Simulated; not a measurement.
# GaC: one candidate of a structure search, part 3 of 3

The task: take a trial cell of GaC to zero force and stress.

DFT PBE, scalar-relativistic, plane waves, PAW. Earlier steps stand in the parts before.

## 6. Relaxation on the finer mesh

The end of the coarse run is made exact in the group found at a tolerance of 0.06 Å and reduced to its primitive cell.

Contents of input.yaml:

```yaml
crystal:
  lattice:
    - [3.1657377051, 0.0, 0.0]
    - [-1.5828688526, 2.7416092744, 0.0]
    - [0.0, 0.0, 9.7568778524]
  atoms:
    - { symbol: Ga, position: [0.0, 0.0, 0.0] }
    - { symbol: Ga, position: [0.0, 0.0, 0.3789199796] }
    - { symbol: Ga, position: [0.0, 0.0, 0.6210800204] }
    - { symbol: C, position: [0.0, 0.0, 0.1851814942] }
    - { symbol: C, position: [0.6666666667, 0.3333333333, 0.5] }
    - { symbol: C, position: [0.0, 0.0, 0.8148185058] }
basis:
  ecutwfc: 420
kpoints:
  mp_grid: { grid: [12, 12, 4] }
hamiltonian:
  xc: pbe
scf:
  occupations: { method: gaussian, width: 0.1 }
output:
  forces: true
  stress: true
  eigenvalues: true
  write_density: true
  write_potential: true
  elf: true
  volumetric_format: npy
relax:
  adjacent_minimum: "off"
  f_tol: 0.01
  max_steps: 80
  cell: { stress_tol: 0.05 }
```

Command:

```sh
$ dft run input.yaml --threads 1 --pin off --max-ram 2560MiB --backend cpu --events-out ev --progress --plain --runs-dir out
```

Log:

```text
Warning: RAYON_NUM_THREADS=1 ignored (pool sized by the plan → 1); use --threads N
Engine: dft, x86_64-unknown-linux-gnu
Pseudopotentials: kind: paw
Pseudopotential: Ga, paw, valence charge 13, recommended cutoff 420 eV (normal), Ga.paw
Pseudopotential: C, paw, valence charge 4, recommended cutoff 420 eV (normal), C.paw
Functional definition: PBE
  parameter kappa = 0.804
  parameter beta = 0.06672455060314922
  exchange = pbe_x(kappa = kappa, mu = beta*pi^2/3)
  correlation = pbe_c(beta = beta)
Crystal: 6 atoms, lattice volume = 84.682 Å³
Basis set: ecut = 420 eV, 1653 PW (Γ), exchange–correlation on 48×48×144 points (8 copies of the dense FFT grid, shifted against one another)
Bands: 32, of which v1, the nominal top of the filled ones, is band 26 counted from 1 (25 counted from 0)
Symmetry: 12 space group operations
Space group: P-6m2 (ITA 187), of the structure as read, at distance tolerance 4.4e-5 Å
k-points: 57 of 576 (time reversal used)
Non-local potential: Ga, projectors of the file, l = 0: 2, l = 1: 2, l = 2: 3, l = 3: 1
Non-local potential: C, projectors of the file, l = 0: 2, l = 1: 2, l = 2: 1
PAW form: soft (Blöchl's): semilocal exchange-correlation on the pseudo side does not see the compensation charge
PAW one-centre angular grid: Ga, 590 points (default); XC on 64 Gauss nodes
PAW one-centre angular grid: C, 110 points (default); XC on 64 Gauss nodes
Initial density: superposition of atomic densities (neutral atoms: chi_scale 0, normalization atom), corrected by the library's trained network
Initial wavefunctions: pseudopotential atomic-orbital guess
Functional: x = pbe(κ = 0.804, μ = 0.2195149727645171), c = pbe(β = 0.06672455060314922)
SCF iter   1: F=—  HF=-12091.835000 eV  |F-HF|=—  |Δ(HF+E_count)|=         —  Δρ=5.09e-3  dr2=2.24e-2  ethr=1.77e-3  ⟨swp⟩=5.7  Hψ=7223  notcnv=0
preconditioner: auto → Kerker (q_TF=auto, 2.507 Å⁻¹)  [metal: Δε(μ)=0.014 eV  Ē_g=14.388 eV  σ=0.100 eV  W_gap=0.08  n_scr=24 (ndim 8)  ℏωp=28.8 eV  f_vac=0.000  D(μ)=2.97/eV (n_scr^D=24)]
SCF iter   2: F=—  HF=-12091.833472 eV  |F-HF|=—  |Δ(HF+E_count)|=   1.53e-3  Δρ=2.95e-3  dr2=7.79e-3  ethr=4.39e-5  ⟨swp⟩=1.4  Hψ=2374  notcnv=0
SCF iter   3: F=—  HF=-12091.833089 eV  |F-HF|=—  |Δ(HF+E_count)|=   3.83e-4  Δρ=7.93e-4  dr2=5.95e-4  ethr=1.53e-5  ⟨swp⟩=2.1  Hψ=2913  notcnv=0
SCF iter   4: F=—  HF=-12091.832791 eV  |F-HF|=—  |Δ(HF+E_count)|=   2.98e-4  Δρ=2.84e-4  dr2=2.07e-4  ethr=1.17e-6  ⟨swp⟩=2.0  Hψ=3003  notcnv=0
SCF iter   5: F=—  HF=-12091.832775 eV  |F-HF|=—  |Δ(HF+E_count)|=   1.59e-5  Δρ=7.17e-5  dr2=2.01e-5  ethr=4.07e-7  ⟨swp⟩=1.8  Hψ=1802  notcnv=0
SCF iter   6: F=—  HF=-12091.832783 eV  |F-HF|=—  |Δ(HF+E_count)|=   7.85e-6  Δρ=3.02e-5  dr2=2.65e-6  ethr=3.93e-8  ⟨swp⟩=2.1  Hψ=3116  notcnv=0
SCF iter   7: F=—  HF=-12091.832784 eV  |F-HF|=—  |Δ(HF+E_count)|=   3.44e-7  Δρ=2.72e-5  dr2=4.03e-7  ethr=5.20e-9  ⟨swp⟩=2.0  Hψ=3111  notcnv=0
SCF iter   8: F=-12091.832783 eV  HF=-12091.832783 eV  |F-HF|=2.20e-8  |Δ(HF+E_count)|=   4.72e-7  Δρ=6.50e-6  dr2=6.19e-8  ethr=1.96e-10  ⟨swp⟩=11.9  Hψ=14931  notcnv=0
SCF 1 converged in 8 iterations: F = -12091.832783 eV  dr2 = 6.19e-8
relax step   1: F+E_penalty+E_count = -12091.83278311 eV  Δ(F+E_penalty+E_count) = +0.000e0 eV  max|allowed force component| = 8.329e-2 eV/Å  Δτ_max = 0.0000 Å  P = +0.106 GPa  Ω = 84.682 Å³  (8 SCF iters, dr2 threshold 1.00e-7 eV, accepted)
Crystal: 6 atoms, lattice volume = 84.597 Å³
Basis set: ecut = 420 eV, 1629 PW (Γ), exchange–correlation on 48×48×144 points (8 copies of the dense FFT grid, shifted against one another)
Initial density: handed on by an earlier stage of this run
Initial wavefunctions: those handed on with the density
iter 1 solved again at ethr=2.42e-6 eV; its pass at ethr=3.10e-3 eV (dr2=1.23e-3 eV) is discarded
SCF iter   1: F=—  HF=-12091.833491 eV  |F-HF|=—  |Δ(HF+E_count)|=         —  Δρ=6.90e-4  dr2=1.27e-3  ethr=2.42e-6  ⟨swp⟩=1.0  Hψ=7108  notcnv=0
preconditioner: auto → Kerker (q_TF=auto, 2.508 Å⁻¹)  [metal: Δε(μ)=0.036 eV  Ē_g=14.394 eV  σ=0.100 eV  W_gap=0.20  n_scr=24 (ndim 8)  ℏωp=28.8 eV  f_vac=0.000  D(μ)=2.92/eV (n_scr^D=24)]
SCF iter   2: F=—  HF=-12091.833427 eV  |F-HF|=—  |Δ(HF+E_count)|=   6.48e-5  Δρ=3.49e-4  dr2=3.96e-4  ethr=2.42e-6  ⟨swp⟩=1.0  Hψ=1824  notcnv=0
SCF iter   3: F=—  HF=-12091.833403 eV  |F-HF|=—  |Δ(HF+E_count)|=   2.31e-5  Δρ=5.30e-5  dr2=5.87e-6  ethr=7.77e-7  ⟨swp⟩=1.0  Hψ=1824  notcnv=0
SCF iter   4: F=—  HF=-12091.833403 eV  |F-HF|=—  |Δ(HF+E_count)|=   5.71e-7  Δρ=3.23e-5  dr2=2.16e-6  ethr=1.15e-8  ⟨swp⟩=2.0  Hψ=3174  notcnv=0
iter 5 did not close the SCF: its close was put off for the readings that it lacked (scf_convergence_deferred on its scf_iter line)
SCF iter   5: F=-12091.833402 eV  HF=-12091.833402 eV  |F-HF|=2.60e-7  |Δ(HF+E_count)|=   5.25e-7  Δρ=7.73e-6  dr2=2.99e-7  ethr=4.23e-9  ⟨swp⟩=2.1  Hψ=2749  notcnv=0
SCF iter   6: F=-12091.833402 eV  HF=-12091.833402 eV  |F-HF|=2.22e-8  |Δ(HF+E_count)|=   2.45e-8  Δρ=3.34e-6  dr2=2.76e-8  ethr=5.87e-10  ⟨swp⟩=6.5  Hψ=10221  notcnv=0
SCF 2 converged in 6 iterations: F = -12091.833402 eV  dr2 = 2.76e-8
relax step   2: F+E_penalty+E_count = -12091.83340229 eV  Δ(F+E_penalty+E_count) = -6.192e-4 eV  max|allowed force component| = 4.759e-2 eV/Å  Δτ_max = 0.0015 Å  P = +0.094 GPa  Ω = 84.597 Å³  energy of the carried Pulay correction = +1.160e-4 eV  (6 SCF iters, dr2 threshold 6.00e-7 eV, accepted)
Crystal: 6 atoms, lattice volume = 84.658 Å³
iter 1 solved again at ethr=2.04e-6 eV; its pass at ethr=3.10e-3 eV (dr2=1.04e-3 eV) is discarded
SCF iter   1: F=—  HF=-12091.833561 eV  |F-HF|=—  |Δ(HF+E_count)|=         —  Δρ=6.70e-4  dr2=1.07e-3  ethr=2.04e-6  ⟨swp⟩=1.0  Hψ=7097  notcnv=0
preconditioner: auto → Kerker (q_TF=auto, 2.507 Å⁻¹)  [metal: Δε(μ)=0.033 eV  Ē_g=14.391 eV  σ=0.100 eV  W_gap=0.18  n_scr=24 (ndim 8)  ℏωp=28.8 eV  f_vac=0.000  D(μ)=2.89/eV (n_scr^D=24)]
SCF iter   2: F=—  HF=-12091.833499 eV  |F-HF|=—  |Δ(HF+E_count)|=   6.22e-5  Δρ=3.44e-4  dr2=3.40e-4  ethr=2.04e-6  ⟨swp⟩=1.0  Hψ=1824  notcnv=0
SCF iter   3: F=—  HF=-12091.833473 eV  |F-HF|=—  |Δ(HF+E_count)|=   2.56e-5  Δρ=4.98e-5  dr2=7.08e-6  ethr=6.67e-7  ⟨swp⟩=1.0  Hψ=1824  notcnv=0
SCF iter   4: F=—  HF=-12091.833481 eV  |F-HF|=—  |Δ(HF+E_count)|=   7.89e-6  Δρ=3.18e-5  dr2=1.98e-6  ethr=1.39e-8  ⟨swp⟩=2.0  Hψ=3074  notcnv=0
SCF iter   5: F=—  HF=-12091.833481 eV  |F-HF|=—  |Δ(HF+E_count)|=   6.78e-7  Δρ=8.46e-6  dr2=3.07e-7  ethr=3.88e-9  ⟨swp⟩=2.0  Hψ=2823  notcnv=0
SCF iter   6: F=-12091.833481 eV  HF=-12091.833481 eV  |F-HF|=1.86e-8  |Δ(HF+E_count)|=   2.78e-8  Δρ=2.95e-6  dr2=2.32e-8  ethr=5.95e-10  ⟨swp⟩=7.8  Hψ=10030  notcnv=0
SCF 3 converged in 6 iterations: F = -12091.833481 eV  dr2 = 2.32e-8
relax step   3: F+E_penalty+E_count = -12091.83348061 eV  Δ(F+E_penalty+E_count) = -7.832e-5 eV  max|allowed force component| = 8.008e-3 eV/Å  Δτ_max = 0.0024 Å  P = -0.031 GPa  Ω = 84.658 Å³  energy of the carried Pulay correction = +3.331e-5 eV  (6 SCF iters, dr2 threshold 3.04e-7 eV, accepted)
Crystal: 6 atoms, lattice volume = 84.598 Å³
iter 1 solved again at ethr=1.25e-8 eV; its pass at ethr=3.10e-3 eV (dr2=6.38e-6 eV) is discarded
SCF iter   1: F=—  HF=-12091.833566 eV  |F-HF|=—  |Δ(HF+E_count)|=         —  Δρ=9.20e-5  dr2=6.32e-6  ethr=1.25e-8  ⟨swp⟩=2.0  Hψ=8681  notcnv=0
preconditioner: auto → Kerker (q_TF=auto, 2.508 Å⁻¹)  [metal: Δε(μ)=0.034 eV  Ē_g=14.390 eV  σ=0.100 eV  W_gap=0.19  n_scr=24 (ndim 8)  ℏωp=28.8 eV  f_vac=0.000  D(μ)=2.91/eV (n_scr^D=24)]
SCF iter   2: F=—  HF=-12091.833574 eV  |F-HF|=—  |Δ(HF+E_count)|=   8.46e-6  Δρ=4.62e-5  dr2=1.72e-6  ethr=1.24e-8  ⟨swp⟩=1.9  Hψ=1952  notcnv=0
SCF iter   3: F=—  HF=-12091.833574 eV  |F-HF|=—  |Δ(HF+E_count)|=   3.53e-7  Δρ=8.10e-6  dr2=1.33e-7  ethr=3.37e-9  ⟨swp⟩=2.0  Hψ=2206  notcnv=0
SCF iter   4: F=—  HF=-12091.833574 eV  |F-HF|=—  |Δ(HF+E_count)|=  8.44e-10  Δρ=5.61e-6  dr2=3.00e-8  ethr=2.60e-10  ⟨swp⟩=2.0  Hψ=3251  notcnv=0
iter 5 did not close the SCF: its close was put off for the readings that it lacked (scf_convergence_deferred on its scf_iter line)
SCF iter   5: F=-12091.833574 eV  HF=-12091.833574 eV  |F-HF|=2.19e-9  |Δ(HF+E_count)|=   2.43e-8  Δρ=1.66e-6  dr2=4.77e-9  ethr=5.88e-11  ⟨swp⟩=2.1  Hψ=3127  notcnv=0
SCF iter   6: F=-12091.833574 eV  HF=-12091.833574 eV  |F-HF|=1.67e-10  |Δ(HF+E_count)|=  5.64e-10  Δρ=5.68e-7  dr2=3.78e-10  ethr=9.35e-12  ⟨swp⟩=4.8  Hψ=9681  notcnv=0
SCF 4 converged in 6 iterations: F = -12091.833574 eV  dr2 = 3.78e-10
relax step   4: F+E_penalty+E_count = -12091.83357411 eV  Δ(F+E_penalty+E_count) = -9.350e-5 eV  max|allowed force component| = 1.289e-3 eV/Å  Δτ_max = 0.0004 Å  P = +0.008 GPa  Ω = 84.598 Å³  energy of the carried Pulay correction = +1.148e-4 eV  (6 SCF iters, dr2 threshold 6.56e-9 eV, accepted)
Initial wavefunctions: pseudopotential atomic-orbital guess (no wavefunctions were taken with the density)
iter 1 solved again at ethr=1.05e-7 eV; its pass at ethr=3.10e-3 eV (dr2=5.33e-5 eV) is discarded
SCF iter   1: F=—  HF=-12091.833452 eV  |F-HF|=—  |Δ(HF+E_count)|=         —  Δρ=3.26e-5  dr2=2.27e-8  ethr=1.05e-7  ⟨swp⟩=3.1  Hψ=11364  notcnv=0
SCF iter   2: F=—  HF=-12091.833468 eV  |F-HF|=—  |Δ(HF+E_count)|=   1.61e-5  Δρ=1.66e-5  dr2=6.10e-9  ethr=4.45e-11  ⟨swp⟩=2.3  Hψ=3290  notcnv=0
SCF iter   3: F=—  HF=-12091.833470 eV  |F-HF|=—  |Δ(HF+E_count)|=   1.74e-6  Δρ=1.48e-6  dr2=1.80e-10  ethr=1.20e-11  ⟨swp⟩=2.2  Hψ=3274  notcnv=0
iter 4 did not close the SCF: its close was put off for the readings that it lacked (scf_convergence_deferred on its scf_iter line)
SCF iter   4: F=-12091.833470 eV  HF=-12091.833470 eV  |F-HF|=1.82e-11  |Δ(HF+E_count)|=   1.24e-8  Δρ=2.44e-7  dr2=4.81e-11  ethr=1.00e-12  ⟨swp⟩=2.0  Hψ=2791  notcnv=0
iter 5 did not close the SCF: its close was put off for the readings that it lacked (scf_convergence_deferred on its scf_iter line)
SCF iter   5: F=-12091.833470 eV  HF=-12091.833470 eV  |F-HF|=6.18e-11  |Δ(HF+E_count)|=  2.91e-11  Δρ=1.39e-7  dr2=1.51e-11  ethr=1.00e-12  ⟨swp⟩=1.0  Hψ=1824  notcnv=0
iter 6 did not close the SCF: its close was put off for the readings that it lacked (scf_convergence_deferred on its scf_iter line)
SCF iter   6: F=-12091.833470 eV  HF=-12091.833470 eV  |F-HF|=0.00e0  |Δ(HF+E_count)|=  6.91e-11  Δρ=3.73e-8  dr2=2.43e-12  ethr=1.00e-12  ⟨swp⟩=1.0  Hψ=1824  notcnv=0
iter 7 did not close the SCF: its close was put off for the readings that it lacked (scf_convergence_deferred on its scf_iter line)
SCF iter   7: F=-12091.833470 eV  HF=-12091.833470 eV  |F-HF|=3.64e-12  |Δ(HF+E_count)|=    0.00e0  Δρ=2.58e-8  dr2=8.02e-13  ethr=1.00e-12  ⟨swp⟩=1.0  Hψ=1824  notcnv=0
SCF iter   8: F=-12091.833470 eV  HF=-12091.833470 eV  |F-HF|=3.64e-12  |Δ(HF+E_count)|=    0.00e0  Δρ=7.84e-9  dr2=8.73e-14  ethr=1.00e-12  ⟨swp⟩=3.6  Hψ=6841  notcnv=0
SCF 5 converged in 8 iterations: F = -12091.833470 eV  dr2 = 8.73e-14
relax step   5: F+E_penalty+E_count = -12091.83346986 eV  Δ(F+E_penalty+E_count) = +1.043e-4 eV  max|allowed force component| = 1.325e-3 eV/Å  Δτ_max = 0.0000 Å  P = +0.007 GPa  Ω = 84.598 Å³  stress off target by 1.67e-2 GPa  SCF on the basis re-selected at this cell (its energy is not comparable with the rows above)  (8 SCF iters)
basis re-selected at this cell: Δ(F+E_penalty+E_count) = +1.043e-4 eV, ΔP = -0.001 GPa vs the last step (what re-selecting the basis moved, of the pressure what is left beyond the Pulay correction that the steps carried, after the strain that the cell walked since its last selection, with what the two solves' SCF thresholds leave and, on support functions, any second-order correction that the steps lacked; it is no measure of the basis error at this ecutwfc). This SCF's stress stands 1.67e-2 GPa from its target on what of the cell is left free (relax.cell.stress_tol is 5.00e-2 GPa) and its largest allowed force component is 1.33e-3 eV/Å (relax.f_tol is 1.00e-2 eV/Å): within both
SCF converged after 8 iterations
Free energy (F): -12091.833470 eV
Harris-Foulkes:  -12091.833470 eV  (|F-HF|=3.64e-12)
Internal energy: -12091.818935 eV  (E = F + TS)
E sigma→0 (E₀):  -12091.826202 eV
Entropy (-TS):   -0.014535 eV (-2.423 meV/atom)
Fermi energy:    8.151438 eV
--- Per-component energies (eV) ---
  E_band       = -155.132552
  E_kinetic    = 596.327401
  E_local      = -6624.721831  (includes V_loc(G=0)·N_el)
  E_nonlocal   = 1357.986031
  E_hartree    = 3056.076892
  E_xc         = -344.986211
  E_vxc        = -344.259838  (∫ρ·V_xc dr)
  E_paw        = -6263.163116  (= ΣΔE_a)
  E_vpaw       = -1252.617737  (= ΣTr[D̂ρ^β])
  E_aug_tail   = -0.000359  (compensation charges beyond the density's cutoff)
  E_ewald      = -3869.337742
  E_smearing   = -0.014535  (= −TS)
  E_closure    = 0.000000  (closes the sum)
  Σ components = -12091.833470   (vs F -12091.833470, Δ=0.00e0)
--- Forces (eV/Å), atoms counted from 1 ---
  atom   1  Ga    -0.00000000    -0.00000000    -0.00000000
  atom   2  Ga    -0.00000000     0.00000000    -0.00074568
  atom   3  Ga    -0.00000000     0.00000000     0.00074568
  atom   4  C      0.00000000     0.00000000     0.00132518
  atom   5  C      0.00000000     0.00000000     0.00000000
  atom   6  C      0.00000000     0.00000000    -0.00132518
  max |Σ_I F_I| component: 2.35e-16 eV/Å
--- Stress (GPa, compression-positive) ---
        0.016666      -0.000000      -0.000000
       -0.000000       0.016666       0.000000
       -0.000000       0.000000      -0.011083
  P = ⅓ Tr σ = 0.0074 GPa (0.074 kbar)
--- Band table (eV; the first three rows and the last of 57) ---
  k-point 0: bands = ["-7.6878", "-7.3518", "-7.0987", "-7.0987", "-6.9540", "-6.9540", "-6.9294", "-6.9294", "-6.8903", "-6.8645", "-6.8645", "-6.8287", "-6.8287", "-6.6264", "-6.6264", "-5.9353", "-3.6642", "-3.4772", "0.7548", "0.7609", "5.7769", "8.2689", "8.2689", "8.6773", "9.3354", "9.3354", "9.7111", "9.7111", "12.0706", "14.4217", "14.5678", "16.2762"]
  k-point 1: bands = ["-7.6699", "-7.3796", "-7.0987", "-7.0987", "-6.9558", "-6.9558", "-6.9280", "-6.9280", "-6.8811", "-6.8638", "-6.8638", "-6.8287", "-6.8287", "-6.6268", "-6.6268", "-5.9380", "-3.8821", "-3.1310", "-0.2820", "2.0272", "5.0422", "8.2810", "8.2810", "9.2781", "9.2781", "9.3745", "9.7570", "9.7570", "11.7255", "14.1197", "14.8901", "16.3626"]
  k-point 2: bands = ["-7.6483", "-7.4105", "-7.0987", "-7.0987", "-6.9574", "-6.9574", "-6.9268", "-6.9268", "-6.8725", "-6.8631", "-6.8631", "-6.8287", "-6.8287", "-6.6271", "-6.6271", "-5.9407", "-3.9814", "-2.8712", "-0.7528", "3.0385", "4.0683", "8.2937", "8.2937", "9.2291", "9.2291", "9.7942", "9.7942", "10.2556", "11.0872", "13.9935", "15.0421", "16.4713"]
  k-point 56: bands = ["-7.5613", "-7.3415", "-7.2724", "-7.0494", "-7.0494", "-7.0484", "-6.9894", "-6.9830", "-6.8343", "-6.8175", "-6.8140", "-6.7708", "-6.7415", "-6.6803", "-6.6684", "-1.5916", "-1.5407", "-1.3461", "0.6852", "2.7384", "3.2063", "4.5554", "4.7750", "5.2062", "6.0820", "6.7308", "6.9864", "8.9868", "10.3376", "10.8910", "12.2000", "14.1710"]
--- Relaxed structure (4 steps of the walk, 4 accepted, 1 SCFs on fresh bases) ---
  F+E_penalty+E_count = -12091.83346986 eV   max|allowed force component| = 1.325e-3 eV/Å   (the final SCF, on the basis selected at the relaxed cell)
  cell:  # Å, volume = 84.5979 Å³
    - [3.1626250027202043, 2.8839098930527395e-11, 0.0]
    - [-1.5813125013850777, 2.7389135949851067, 0.0]
    - [0.0, 0.0, 9.766374732417482]
  atoms:
    - { symbol: Ga, position: [-1.3363795667801513e-17, 3.1611669947533837e-34, -1.1112183516972207e-20] }
    - { symbol: Ga, position: [-1.3363795667801513e-17, 4.80029062154629e-34, 0.3792787517701974] }
    - { symbol: Ga, position: [-1.3363795667801513e-17, 4.80029062154629e-34, 0.6207212482298028] }
    - { symbol: C, position: [-1.3363795667801513e-17, 3.395327512866656e-34, 0.18544265051972236] }
    - { symbol: C, position: [0.6666666666666667, 0.3333333333333333, 0.5000000000000001] }
    - { symbol: C, position: [-1.3363795667801513e-17, 3.395327512866656e-34, 0.8145573494802779] }
```

Wall time 2.3 min (1 thread of Intel Xeon at 2.50GHz (Skylake/Cascade Lake), shared host); peak memory 0.44 GiB.

The steps of the relaxation:

| step | E - E(step 1) (eV/cell) | largest force component (eV/Å) | pressure (GPa) | volume (Å³) |
| --- | --- | --- | --- | --- |
| 1 | 0.0000 | 0.0833 | 0.11 | 84.68 |
| 2 | -0.0006 | 0.0476 | 0.09 | 84.60 |
| 3 | -0.0007 | 0.0080 | -0.03 | 84.66 |
| 4 | -0.0008 | 0.0013 | 0.01 | 84.60 |
| 5 | -0.0007 | 0.0013 | 0.01 | 84.60 |

Step 1 is the start. Step 5 repeats the geometry before it on a plane-wave basis chosen anew for that cell, so its energy need not be comparable with the rows above.

|  | before | after | change |
| --- | --- | --- | --- |
| a (Å) | 3.166 | 3.163 | -0.1 % |
| b (Å) | 3.166 | 3.163 | -0.1 % |
| c (Å) | 9.757 | 9.766 | +0.1 % |
| volume (Å³/atom) | 14.11 | 14.10 | -0.1 % |
| shortest distance (Å) | 1.807 | 1.811 | +0.2 % |
| space group (0.01 Å) | P-6m2 | P-6m2 | same |

Forces and stress were held to the start's 12 operations: a distortion of lower symmetry was not tested.

Density in a lattice plane of the grid's cell (edges 3.16 and 9.77 Å, at 0.000 of the third edge), which holds Ga and C.

Ten even steps from ' ' (0.07 e/Å³) to '@' (52.19 e/Å³):
```
..              
                
                
                
                
                
==              
**..          ..
                
                
                
**..          ..
==              
                
                
                
                
                
..              
@@..          ..
```
Columns run along the first of these edges and rows up along the second, over one cell in 8 and 20 even steps from the bottom left corner. Atoms in the plane (fractional): Ga at (1.00, 1.00), Ga at (1.00, 0.38), Ga at (1.00, 0.62), C at (1.00, 0.19), C at (1.00, 0.81).

ELF in the same plane.

Values, 12 rows by 6 columns:
```
0.50 0.45 0.35 0.13 0.35 0.45
0.20 0.69 0.54 0.11 0.54 0.69
0.88 0.82 0.46 0.08 0.46 0.82
0.09 0.20 0.19 0.11 0.19 0.20
0.03 0.15 0.31 0.48 0.31 0.15
0.26 0.33 0.57 0.64 0.57 0.33
0.03 0.15 0.31 0.48 0.31 0.15
0.09 0.20 0.19 0.11 0.19 0.20
0.88 0.82 0.46 0.08 0.46 0.82
0.20 0.69 0.54 0.11 0.54 0.69
0.50 0.45 0.35 0.13 0.35 0.45
0.44 0.11 0.22 0.16 0.22 0.11
```
Columns run along the first of these edges and rows up along the second, over one cell in 6 and 12 even steps from the bottom left corner. Atoms in the plane (fractional): Ga at (1.00, 1.00), Ga at (1.00, 0.38), Ga at (1.00, 0.62), C at (1.00, 0.19), C at (1.00, 0.81).

Both are smooth fields of the valence electrons: close to the nuclei they are not physical.

Maxima of ELF outside the ion cores: 0.91 in the shell around C, 0.6 Å from C; 0.88 on the C–Ga line, 0.6 Å from C.

## 7. Results

This closing draws on all 3 parts. Changes of volume or cell count from the first structure of part 1.

| quantity | value |
| --- | --- |
| symmetry at the end (tolerance 0.05 Å) | space group P-6m2 (No. 187) |
| conventional cell | a = 3.163 Å, b = 3.163 Å, c = 9.766 Å, α = 90.00°, β = 90.00°, γ = 120.00° |
| volume | 14.10 Å³/atom |
| energy over the elements | +1.68 eV/atom |
| gap on the mesh | none (metal) |

In words: The space group P-6m2 (No. 187) is kept, and the volume per atom grows by 9.8 % from the first guess. The formation energy is positive, so the separate elements lie lower. No finished test with a distortion of lower symmetry is shown, so the end may be a saddle point. Other magnetic orders were not searched.
